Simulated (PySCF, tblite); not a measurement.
# C₃H₈GeS₂Se: geometry, infrared bands and NMR shifts

Aim: predict the infrared bands and NMR shifts of C₃H₈GeS₂Se (`CSCC(=S)[Se][GeH3]`).

The runs use tblite 0.8.0 and PySCF 2.14.0, with density-fitted response routines of our own; the level of theory stands in each step. All values are computed, except where a source is named. Atoms are numbered from 0 throughout.

### 1 The molecule as given

15 atoms, charge 0, multiplicity 1; geometry from: force field or distance geometry start.

Bonds of the start (Å): C0–S1 1.81, S1–C2 1.81, C2–C3 1.47, C3–S4 1.46, C3–Se5 1.93, Se5–Ge6 2.36, C0–H7 1.09, C0–H8 1.11, C0–H9 1.13, C2–H10 1.11, C2–H11 1.12, Ge6–H12 1.54, Ge6–H13 1.54, Ge6–H14 1.57.

### 2 Relaxing the molecule with GFN2-xTB

What the job is given:

```
{"job": {"kind": "relax", "xc": "GFN2-xTB", "basis": "xTB"}, "charge": 0, "multiplicity": 1}
C     -3.106200    -0.063800    -0.259700
S     -1.692400     0.711700    -1.090300
C     -0.386700    -0.545000    -1.187000
C      0.070100    -0.834300     0.183400
S     -0.123100    -2.134800     0.820500
Se     0.968600     0.478600     1.279800
Ge     3.314900     0.324200     1.036600
H     -2.787500    -0.486700     0.694600
H     -3.964600     0.636700    -0.195900
H     -3.466600    -0.872200    -0.954500
H     -0.789300    -1.441100    -1.708200
H      0.491300    -0.119800    -1.729500
H      3.824300     1.319800    -0.020700
H      3.701200    -1.124500     0.674500
H      3.941500     0.653400     2.434300
```

Started as:

```console
$ OMP_NUM_THREADS=1 python probes_run.py task.json out
```

One launch serves the whole session: the jobs run in the order shown.

The log of the run:

```text
step      E/eV     max force
  0    -599.52725   10.766
  1    -600.07031    4.983
  2    -600.33347    2.637
  3    -600.47277    1.673
  4    -600.51968    0.844
  5    -600.58515    0.317
  6    -600.59522    0.308
  7    -600.61182    0.271
  8    -600.61987    0.207
  9    -600.62652    0.216
 10    -600.63169    0.205
 11    -600.63722    0.212
 12    -600.64208    0.194
 13    -600.64681    0.169
 14    -600.65221    0.206
 15    -600.65918    0.280
 16    -600.66772    0.390
 17    -600.67723    0.394
 18    -600.68596    0.285
 19    -600.69172    0.180
 20    -600.69489    0.172
 21    -600.69782    0.172
 22    -600.70158    0.162
 23    -600.70634    0.200
 24    -600.71160    0.201
 25    -600.71654    0.224
 26    -600.72104    0.246
 27    -600.72600    0.224
 28    -600.73191    0.261
 29    -600.73724    0.197
 30    -600.74091    0.131
 31    -600.74352    0.112
 32    -600.74581    0.162
 33    -600.74811    0.190
 34    -600.75019    0.138
 35    -600.75187    0.103
 36    -600.75345    0.109
 37    -600.75524    0.152
 38    -600.75732    0.179
 39    -600.75932    0.137
 40    -600.76091    0.093
 41    -600.76227    0.109
 42    -600.76395    0.137
 43    -600.76651    0.151
 44    -600.76922    0.153
 45    -600.77190    0.131
 46    -600.77421    0.142
 47    -600.77683    0.133
 48    -600.78070    0.215
 49    -600.78652    0.286
 50    -600.79366    0.308
 51    -600.80044    0.233
 52    -600.80586    0.170
 53    -600.81044    0.231
 54    -600.81704    0.333
 55    -600.82486    0.312
 56    -600.83452    0.315
 57    -600.84308    0.196
 58    -600.84989    0.194
 59    -600.85419    0.228
 60    -600.86206    0.266
 61    -600.87015    0.231
 62    -600.87908    0.241
 63    -600.88481    0.225
 64    -600.89266    0.205
 65    -600.89892    0.217
 66    -600.90530    0.191
 67    -600.90942    0.192
 68    -600.91195    0.138
 69    -600.91311    0.100
 70    -600.91415    0.086
 71    -600.91579    0.154
 72    -600.91832    0.195
 73    -600.92157    0.192
 74    -600.92364    0.115
 75    -600.92527    0.142
 76    -600.92735    0.184
 77    -600.92946    0.160
 78    -600.93100    0.104
 79    -600.93234    0.120
 80    -600.93462    0.155
 81    -600.94024    0.209
 82    -600.94774    0.256
 83    -600.95403    0.370
 84    -600.95951    0.482
 85    -600.97364    0.436
 86    -600.98293    0.328
 87    -600.99835    0.495
 88    -601.01301    0.388
 89    -601.03439    0.405
 90    -601.03179    0.581
 91    -601.04703    0.259
 92    -601.04976    0.272
 93    -601.05536    0.149
 94    -601.06000    0.121
 95    -601.06280    0.118
 96    -601.06510    0.112
 97    -601.06611    0.069
 98    -601.06701    0.075
 99    -601.06782    0.079
100    -601.06871    0.074
101    -601.06972    0.080
102    -601.07113    0.102
103    -601.07297    0.118
104    -601.07489    0.118
105    -601.07641    0.097
106    -601.07758    0.081
107    -601.07865    0.067
108    -601.07972    0.078
109    -601.08071    0.076
110    -601.08171    0.078
111    -601.08291    0.089
112    -601.08458    0.097
113    -601.08678    0.090
114    -601.08908    0.086
115    -601.09065    0.090
116    -601.09144    0.069
117    -601.09193    0.050
118    -601.09232    0.050
119    -601.09264    0.045
120    -601.09292    0.045
121    -601.09319    0.040
122    -601.09340    0.028
123    -601.09353    0.022
124    -601.09360    0.019
125    -601.09366    0.017
126    -601.09372    0.017
127    -601.09379    0.018
128    -601.09387    0.020
129    -601.09395    0.023
130    -601.09405    0.021
131    -601.09418    0.023
132    -601.09432    0.021
133    -601.09443    0.017
134    -601.09449    0.016
135    -601.09454    0.017
136    -601.09461    0.017
137    -601.09471    0.018
138    -601.09483    0.023
139    -601.09498    0.028
140    -601.09512    0.028
141    -601.09525    0.028
142    -601.09537    0.023
143    -601.09546    0.019
144    -601.09553    0.017
145    -601.09559    0.016
146    -601.09565    0.015
147    -601.09569    0.016
148    -601.09574    0.015
149    -601.09577    0.011
150    -601.09580    0.011
151    -601.09583    0.013
152    -601.09586    0.016
153    -601.09591    0.020
154    -601.09597    0.022
155    -601.09605    0.022
156    -601.09615    0.022
157    -601.09628    0.029
158    -601.09642    0.029
159    -601.09658    0.028
160    -601.09673    0.029
161    -601.09686    0.028
162    -601.09693    0.013
163    -601.09696    0.007
```

The steps of the relaxation: (not every step is listed)

```tsv
step	energy from step 0 (eV)	largest force (eV/Å)
0	0.0000	10.7655
1	-0.5431	4.9828
2	-0.8062	2.6374
3	-0.9455	1.6735
4	-0.9924	0.8439
5	-1.0579	0.3173
6	-1.0680	0.3081
7	-1.0846	0.2713
8	-1.0926	0.2068
23	-1.1791	0.1997
38	-1.2301	0.1795
53	-1.2832	0.2314
68	-1.3847	0.1379
83	-1.4268	0.3703
98	-1.5398	0.0754
113	-1.5595	0.0895
128	-1.5666	0.0203
143	-1.5682	0.0192
158	-1.5692	0.0291
159	-1.5693	0.0275
160	-1.5695	0.0289
161	-1.5696	0.0278
162	-1.5697	0.0135
163	-1.5697	0.0067
```

Close pairs (by a distance rule), those that changed most:

```tsv
bond	before (Å)	after (Å)	change (Å)
C3–S4	1.461	1.639	+0.178
Ge6–H14	1.567	1.496	-0.070
Ge6–H13	1.542	1.496	-0.047
C3–Se5	1.932	1.892	-0.040
C0–H9	1.125	1.087	-0.039
Ge6–H12	1.539	1.505	-0.035
C2–H11	1.116	1.091	-0.025
C0–H8	1.110	1.085	-0.025
```

The final coordinates are the input of the step that follows.

### 3 Harmonic vibrations with GFN2-xTB

What the job is given:

```
{"job": {"kind": "ir", "xc": "GFN2-xTB", "basis": "xTB"}, "charge": 0, "multiplicity": 1}
C     -2.681294    -0.150508     0.203325
S     -1.823803     0.809781    -1.070215
C     -0.601391    -0.439203    -1.639760
C      0.464757    -0.526187    -0.616954
S      0.423337    -1.660932     0.564498
Se     1.800911     0.811761    -0.689154
Ge     2.887432     0.097502     1.263276
H     -1.956607    -0.562059     0.902259
H     -3.343690     0.537761     0.717511
H     -3.254172    -0.945829    -0.265711
H     -1.122177    -1.386899    -1.772233
H     -0.230703    -0.057650    -2.592183
H      4.034498     1.056688     1.429879
H      3.423285    -1.289301     1.099426
H      1.975204     0.207409     2.444125
```

The log of the run:

```text
mode    cm-1     km/mol
  1      35.1      0.63
  2      38.8      1.17
  3      85.8      0.96
  4     108.3     13.62
  5     128.8      1.46
  6     147.6      2.93
  7     224.6      1.50
  8     236.5      2.23
  9     249.9      0.33
 10     283.2     20.33
 11     318.1      0.70
 12     439.6      3.65
 13     463.1     38.38
 14     488.0     50.96
 15     506.9     21.28
 16     685.1     18.01
 17     708.0    548.24
 18     733.1     12.32
 19     803.7     68.13
 20     822.5     51.95
 21     835.8    108.75
 22     911.4     57.15
 23     951.9      1.78
 24     989.3     69.44
 25    1118.0     32.87
 26    1175.3      8.67
 27    1192.0     52.84
 28    1319.2      2.54
 29    1402.8     10.04
 30    1439.5      6.80
 31    1442.8      3.12
 32    1934.9    105.55
 33    2023.0    348.43
 34    2047.9    319.91
 35    2973.8      0.80
 36    2989.2      5.89
 37    3006.0      2.86
 38    3025.2      5.12
 39    3063.5      1.20
```

Which atoms move in the most intense modes:

```tsv
cm⁻¹	km/mol	atoms
708	548.2	H12 34 %, H14 32 %, H13 31 %
804	68.1	H14 39 %, H13 38 %, H12 13 %
836	108.8	H12 53 %, H13 24 %, H14 22 %
911	57.1	C3 21 %, H8 21 %, H11 13 %
989	69.4	H8 23 %, C3 14 %, C2 13 %, H9 11 %
1935	105.5	H12 56 %, H14 22 %, H13 21 %
2023	348.4	H12 42 %, H14 31 %, H13 25 %
2048	319.9	H13 53 %, H14 45 %
```

### 4 Shielding tensors: PBE0/pcSseg-1

Same as in step 3 but for these lines:

```diff
@@ -1,2 +1,2 @@
-{"job": {"kind": "ir", "xc": "GFN2-xTB", "basis": "xTB"}, "charge": 0, "multiplicity": 1}
+{"job": {"kind": "nmr", "xc": "PBE0", "basis": "pcSseg-1"}, "charge": 0, "multiplicity": 1}
 C     -2.681294    -0.150508     0.203325
```

Method: GIAO PBE0/pcSseg-1 NMR shielding, non-relativistic, gas phase.

The log of the run:

```text
coarse grid: 62696 points
cycle   1  E = -5392.4948455820  dE = -9.292e-01  |g| = 1.107e+00  |ddm| = 4.035e+00
cycle   2  E = -5392.4096111050  dE =  8.523e-02  |g| = 1.096e+00  |ddm| = 1.359e+00
cycle   3  E = -5392.5335876053  dE = -1.240e-01  |g| = 3.780e-01  |ddm| = 1.303e+00
cycle   4  E = -5392.5707175160  dE = -3.713e-02  |g| = 1.373e-01  |ddm| = 5.982e-01
cycle   5  E = -5392.5748398575  dE = -4.122e-03  |g| = 1.962e-02  |ddm| = 1.415e-01
cycle   6  E = -5392.5749065909  dE = -6.673e-05  |g| = 8.119e-03  |ddm| = 3.692e-02
cycle   7  E = -5392.5749273710  dE = -2.078e-05  |g| = 2.949e-03  |ddm| = 1.469e-02
cycle   8  E = -5392.5749290037  dE = -1.633e-06  |g| = 3.180e-04  |ddm| = 3.340e-03
final grid: 126208 points
cycle   9  E = -5392.5750226511  dE = -1.450e-07  |g| = 3.867e-04  |ddm| = 2.374e-03
cycle  10  E = -5392.5750226223  dE =  2.884e-08  |g| = 5.384e-04  |ddm| = 9.589e-04
cycle  11  E = -5392.5750226828  dE = -6.054e-08  |g| = 8.324e-05  |ddm| = 5.415e-04
cycle  12  E = -5392.5750226845  dE = -1.711e-09  |g| = 2.301e-05  |ddm| = 1.089e-04
cycle  13  E = -5392.5750226846  dE = -1.210e-10  |g| = 8.051e-06  |ddm| = 3.346e-05
converged SCF energy = -5392.5750226846

GIAO shielding tensors (ppm)
atom      isotropic    diamagn.    paramagn.     s11        s22        s33       span
  0 C      165.424     250.774     -85.350    149.031    160.964    186.277     37.247
  1 S      472.271    1055.661    -583.390    262.665    462.750    691.398    428.733
  2 C      129.799     249.677    -119.877    114.017    122.707    152.673     38.656
  3 C      -75.487     260.181    -335.668   -216.054   -134.641    124.235    340.289
  4 S     -369.413    1058.906   -1428.319  -1291.689   -254.121    437.573   1729.261
  5 Se    1170.232    2999.254   -1829.022    204.349   1005.508   2300.839   2096.490
  6 Ge    1536.740    2754.221   -1217.482   1398.332   1579.220   1632.668    234.336
  7 H       29.261      30.944      -1.683     23.016     30.570     34.197     11.181
  8 H       29.759      28.883       0.876     24.801     26.386     38.090     13.289
  9 H       29.755      28.930       0.825     24.285     26.501     38.478     14.193
 10 H       28.190      30.703      -2.513     23.846     27.116     33.609      9.763
 11 H       27.429      30.356      -2.927     22.426     27.963     31.898      9.472
 12 H       27.209      27.686      -0.477     20.320     21.367     39.939     19.619
 13 H       27.189      28.601      -1.412     20.159     22.135     39.274     19.115
 14 H       27.265      28.193      -0.928     20.048     22.830     38.916     18.868
```

It took 1.8 min on 1 thread of Arm Neoverse N1, shared host; peak memory 1.1 GiB.

Shifts follow as δ = σ(reference) − σ, with reference shieldings (ppm) from runs at the same level and on the same kind of geometry: ¹H TMS 31.72, ¹³C TMS 186.9, ⁷⁷Se Me2Se 1758, ³³S CS2 504, ⁷³Ge GeMe4 1331. The references are single molecules in the gas phase. Atoms listed in one row are averaged.

```tsv
atoms	environment	σ (ppm)	δ (ppm)
C3	thiocarbonyl carbon	-75.5	262.4
C2	sp3 CH2 bonded to S	129.8	57.1
C0	methyl carbon bonded to S	165.4	21.5
H12, H13, H14	hydrogen on a germanium bonded to Se	27.22	4.50
H10, H11	hydrogen on an sp3 CH2 bonded to S	27.81	3.91
H7, H8, H9	hydrogen on a methyl carbon bonded to S	29.59	2.13
S4	thione sulfur	-369	873
S1	sulfide sulfur	472	31
Se5	selenium bonded to C, Ge	1170	588
Ge6	germanium bonded to Se, 3 H	1537	-206
```

Charges from the same density, by scheme (e):

```tsv
atoms	Mulliken	IAO	Hirshfeld	ESP fit
C0	-0.38	-0.51	-0.12	-0.47
S1	-0.01	0.12	0.01	-0.08
C2	-0.21	-0.35	-0.09	-0.43
C3	-0.35	-0.20	0.00	0.01
S4	-0.05	-0.10	-0.08	-0.14
Se5	-0.10	0.04	0.01	-0.06
Ge6	0.22	0.39	0.25	0.15
```

Mayer bond orders: C0–S1 0.99, S1–C2 0.99, C2–C3 0.96, C3–S4 1.71, C3–Se5 1.07, Se5–Ge6 0.86.

### 5 Outcome

```
                                                              quantity                  value
                             strongest single infrared mode (GFN2-xTB)   708 cm⁻¹, 548 km/mol
                                          zero-point energy (GFN2-xTB)          59.1 kcal/mol
                                ¹³C shifts against TMS (PBE0/pcSseg-1)  262.4, 57.1, 21.5 ppm
¹H shifts against TMS (PBE0/pcSseg-1, means over atoms taken as alike)   4.50, 3.91, 2.13 ppm
                                ³³S shifts against CS2 (PBE0/pcSseg-1)            873, 31 ppm
                             ⁷⁷Se shifts against Me2Se (PBE0/pcSseg-1)                588 ppm
                             ⁷³Ge shifts against GeMe4 (PBE0/pcSseg-1)               -206 ppm
```

The optimisation took 163 steps and gained 1.570 eV; among the close pairs (by a distance rule), C3–S4 changed most, from 1.461 to 1.639 Å. No mode is imaginary among the 39: a minimum at this level. The strongest single mode, at 708 cm⁻¹, has its largest shares on H12, H14 and H13 (the list is cut at 3 atoms). Unscaled tight-binding wavenumbers are off by several per cent, some by more. Its intensities can rank the bands wrongly. C3 (thiocarbonyl carbon) lies farthest downfield among carbon, at 262.4 ppm; low-lying n→π* states of the double bond to the heteroatom give a large paramagnetic term (-336 ppm). At PBE0/pcSseg-1: The widest tensor belongs to Se5: span 2096 ppm, with a paramagnetic part of -1829 ppm. Spin-orbit coupling is left out, which matters for shieldings and couplings at and beside the heavy atoms.
